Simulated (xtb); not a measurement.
# C2H4Br2 (1,2-dibromoethane): GFN0-xTB, part 2 of 2

xtb 6.7.1. Earlier steps stand in the parts before.

### 3 The triplet at the same level

input.xyz

```xyz
8

Br    -2.13690000     0.20270000    -0.67080000
C     -0.45450000     0.60250000     0.20440000
C      0.63850000    -0.35880000    -0.16140000
Br     0.34740000    -2.13920000     0.54680000
H     -0.18210000     1.60740000    -0.11990000
H     -0.65400000     0.60610000     1.27370000
H      0.74370000    -0.46660000    -1.23860000
H      1.58270000    -0.01960000     0.26580000
```

Run with:

```bash
$ xtb --gfn 0 --grad --chrg 0 --uhf 2 -- input.xyz > out.txt 2> xtb.err
```

Output:

```text
* xtb version 6.7.1
   ID    Z sym.   atoms
    1   35 Br     1, 4
    2    6 C      2, 3
    3    1 H      5-8

           -------------------------------------------------
          |                Calculation Setup                |
           -------------------------------------------------

          program call               : xtb --gfn 0 --grad --chrg 0 --uhf 2 -- input.xyz
          coordinate file            : input.xyz
          omp threads                :                     1

           -------------------------------------------------
          |                 G F N 0 - x T B                 |
           -------------------------------------------------

      * Hamiltonian:
        H0-scaling (s, p, d)           2.000000    2.486800    2.270000
        zeta-weighting                 1.000000
      * Dispersion:
        s8                             2.850000
        a1                             0.800000
        a2                             4.600000
        s9                             0.000000
      * Repulsion:
        kExp                           1.500000
        rExp                           1.000000
      * Coulomb:
        alpha                          0.000000
        third order                    atomic
        anisotropic                    false
      * Polar bond correction:
        rad-shift                      0.053700
        strength                      -0.012900
        en-exp                         3.484700
        en-scale                       0.509700

          ...................................................
          :                      SETUP                      :
          :.................................................:
          :  # basis functions                  36          :
          :  # atomic orbitals                  34          :
          :  # shells                           18          :
          :  # electrons                        26          :
          :  electronic temp.          300.0000000     K    :
          :  accuracy                    1.0000000          :
          :  -> integral cutoff          0.2500000E+02      :
          :  -> integral neglect         0.1000000E-07      :
          ...................................................
  Checking positiv definite overlap ...  done.

         #    Occupation            Energy/Eh            Energy/eV
      -------------------------------------------------------------
         1        2.0000           -0.7333960             -19.9567
       ...           ...                  ...                  ...
         8        2.0000           -0.4781288             -13.0105
         9        2.0000           -0.4696622             -12.7802
        10        1.9971           -0.4218563             -11.4793
        11        1.9852           -0.4202890             -11.4366
        12        1.5995           -0.4166842             -11.3386
        13        1.4182           -0.4159871             -11.3196
        14        0.9982           -0.2530706              -6.8864 (HOMO)
        15        0.0018           -0.2410766              -6.5600 (LUMO)
        16                         -0.1357197              -3.6931
        17                         -0.1068376              -2.9072
        18                         -0.0978419              -2.6624
        19                         -0.0902236              -2.4551
       ...                                ...                  ...
        34                          0.3795573              10.3283
      -------------------------------------------------------------
                  HL-Gap            0.0119940 Eh            0.3264 eV
             Fermi-level            0.0000000 Eh            0.0000 eV

 EHT (total)                   0 d,  0 h,  0 min,  0.002 sec
 EHT setup                      ...        0 min,  0.000 sec (  2.261%)
 Coordination number            ...        0 min,  0.000 sec (  0.768%)
 EEQ model density              ...        0 min,  0.000 sec (  1.028%)
 D4 Dispersion                  ...        0 min,  0.000 sec (  4.412%)
 Integral evaluation            ...        0 min,  0.000 sec ( 24.852%)
 Cholesky factorization         ...        0 min,  0.000 sec (  2.735%)
 Zeroth order Hamiltonian       ...        0 min,  0.000 sec ( 16.567%)
 Gradient calculation           ...        0 min,  0.001 sec ( 42.170%)

         :::::::::::::::::::::::::::::::::::::::::::::::::::::
         ::                     SUMMARY                     ::
         :::::::::::::::::::::::::::::::::::::::::::::::::::::
         :: total energy             -13.586290030120 Eh    ::
         :: gradient norm              0.107193707824 Eh/a0 ::
         :: HOMO-LUMO gap              0.326373496207 eV    ::
         ::.................................................::
         :: H0 energy                -13.646752745704 Eh    ::
         :: repulsion energy           0.101086120932 Eh    ::
         :: electrostat energy        -0.038615174876 Eh    ::
         :: -> Gsolv                   0.000000000000 Eh    ::
         ::    -> Gsasa                0.000000000000 Eh    ::
         ::    -> Gshift               0.000000000000 Eh    ::
         :: dispersion energy         -0.002008230471 Eh    ::
         :: short-range corr.          0.000000000000 Eh    ::
         :: add. restraining           0.000000000000 Eh    ::
         :: total charge              -0.000000000000 e     ::
         :::::::::::::::::::::::::::::::::::::::::::::::::::::

           -------------------------------------------------
          |                Property Printout                |
           -------------------------------------------------

    * Orbital Energies and Occupations

         #    Occupation            Energy/Eh            Energy/eV
      -------------------------------------------------------------
         1        2.0000           -0.7333960             -19.9567
         2        2.0000           -0.7326715             -19.9370
         3        2.0000           -0.6203736             -16.8812
         4        2.0000           -0.5954822             -16.2039
         5        2.0000           -0.5478807             -14.9086
         6        2.0000           -0.5376519             -14.6303
         7        2.0000           -0.5142606             -13.9937
         8        2.0000           -0.4781288             -13.0105
         9        2.0000           -0.4696622             -12.7802
        10        1.9971           -0.4218563             -11.4793
        11        1.9852           -0.4202890             -11.4366
        12        1.5995           -0.4166842             -11.3386
        13        1.4182           -0.4159871             -11.3196
        14        0.9982           -0.2530706              -6.8864 (HOMO)
        15        0.0018           -0.2410766              -6.5600 (LUMO)
        16                         -0.1357197              -3.6931
        17                         -0.1068376              -2.9072
        18                         -0.0978419              -2.6624
        19                         -0.0902236              -2.4551
        20                         -0.0601957              -1.6380
        21                         -0.0501284              -1.3641
        22                         -0.0402741              -1.0959
        23                         -0.0394080              -1.0723
        24                         -0.0344508              -0.9375
        25                         -0.0232733              -0.6333
       ...                                ...                  ...
        34                          0.3795573              10.3283
      -------------------------------------------------------------
                  HL-Gap            0.0119940 Eh            0.3264 eV
             Fermi-level            0.0000000 Eh            0.0000 eV

     #   Z          covCN         q      C6AA      α(0)
     1  35          1.000    -0.210   186.414    22.029
     2   6          3.803    -0.018    23.391     6.970
     3   6          3.803    -0.018    23.391     6.970
     4  35          1.000    -0.210   186.414    22.029
     5   1          0.926     0.100     1.787     2.090
     6   1          0.926     0.128     1.547     1.945
     7   1          0.926     0.128     1.547     1.945
     8   1          0.926     0.100     1.787     2.090

 Mol. C6AA /au·bohr⁶  :       1772.082591
 Mol. C8AA /au·bohr⁸  :      82277.984664
 Mol. α(0) /au        :         66.067594

Wiberg/Mayer (AO) data.
largest (>0.10) Wiberg bond orders for each atom

 ---------------------------------------------------------------------------
     #   Z sym  total        # sym  WBO       # sym  WBO       # sym  WBO
 ---------------------------------------------------------------------------
     1  35      1.463 --     2      0.855     4      0.402     3      0.123
     2   6      3.944 --     3      1.054     6      0.955     5      0.954
                             1      0.855     4      0.123
     3   6      3.945 --     2      1.054     7      0.955     8      0.954
                             4      0.855     1      0.123
     4  35      1.463 --     3      0.855     1      0.402     2      0.123
     5   1      1.005 --     2      0.954
     6   1      0.994 --     2      0.955
     7   1      0.994 --     3      0.955
     8   1      1.005 --     3      0.954
 ---------------------------------------------------------------------------

Topologies differ in total number of bonds
Writing topology from bond orders to xtbtopo.mol

 dipole moment from electron density (au)
     X       Y       Z
   0.5072   0.5557   0.0436  total (Debye):    1.916

           -------------------------------------------------
          | TOTAL ENERGY              -13.586290030120 Eh   |
          | GRADIENT NORM               0.107193707824 Eh/α |
          | HOMO-LUMO GAP               0.326373496207 eV   |
           -------------------------------------------------

------------------------------------------------------------------------
------------------------------------------------------------------------
 total:
 * wall-time:     0 d,  0 h,  0 min,  0.010 sec
 *  cpu-time:     0 d,  0 h,  0 min,  0.010 sec
 * ratio c/w:     1.000 speedup
 SCF:
 * wall-time:     0 d,  0 h,  0 min,  0.002 sec
 *  cpu-time:     0 d,  0 h,  0 min,  0.002 sec
 * ratio c/w:     0.999 speedup
```

Standard error:

```text
normal termination of xtb
```

Run time: 0.022 s. Hardware: 1 thread of Arm Neoverse V1, shared host.

### 4 Outcome

The summary covers parts 1 to 2.

At GFN0-xTB:

| quantity | value |
| --- | --- |
| singlet: total energy | -13.74819 Eh |
| singlet: dipole moment | 3.15 D |
| singlet: HOMO energy | -11.32 eV |
| singlet: LUMO energy | -6.89 eV |
| singlet: HOMO–LUMO gap | 4.43 eV |
| singlet: dispersion energy | -5.27 kJ/mol |
| singlet: largest force on an atom | 0.416 eV/Å |
| singlet: mean polarisability (D4 model) | 66.1 bohr³ |
| triplet: total energy | -13.58629 Eh |
| triplet: dipole moment | 1.92 D |
| triplet: HOMO energy (partly filled) | -6.89 eV |
| triplet: LUMO energy | -6.56 eV |
| triplet: dispersion energy | -5.27 kJ/mol |
| triplet: largest force on an atom | 2.905 eV/Å |
| triplet: mean polarisability (D4 model) | 66.1 bohr³ |
| vertical energy of the triplet above the singlet | 4.405 eV |

In words: The method runs without spin polarisation, so open shells lack the exchange term that lowers high spin: such gaps come out too high and can have the wrong sign. The largest force (singlet) is 0.42 eV/Å: the shape isn't a stationary point for this species at this level. At this shape the triplet lies 4.41 eV (102 kcal/mol) above the singlet.
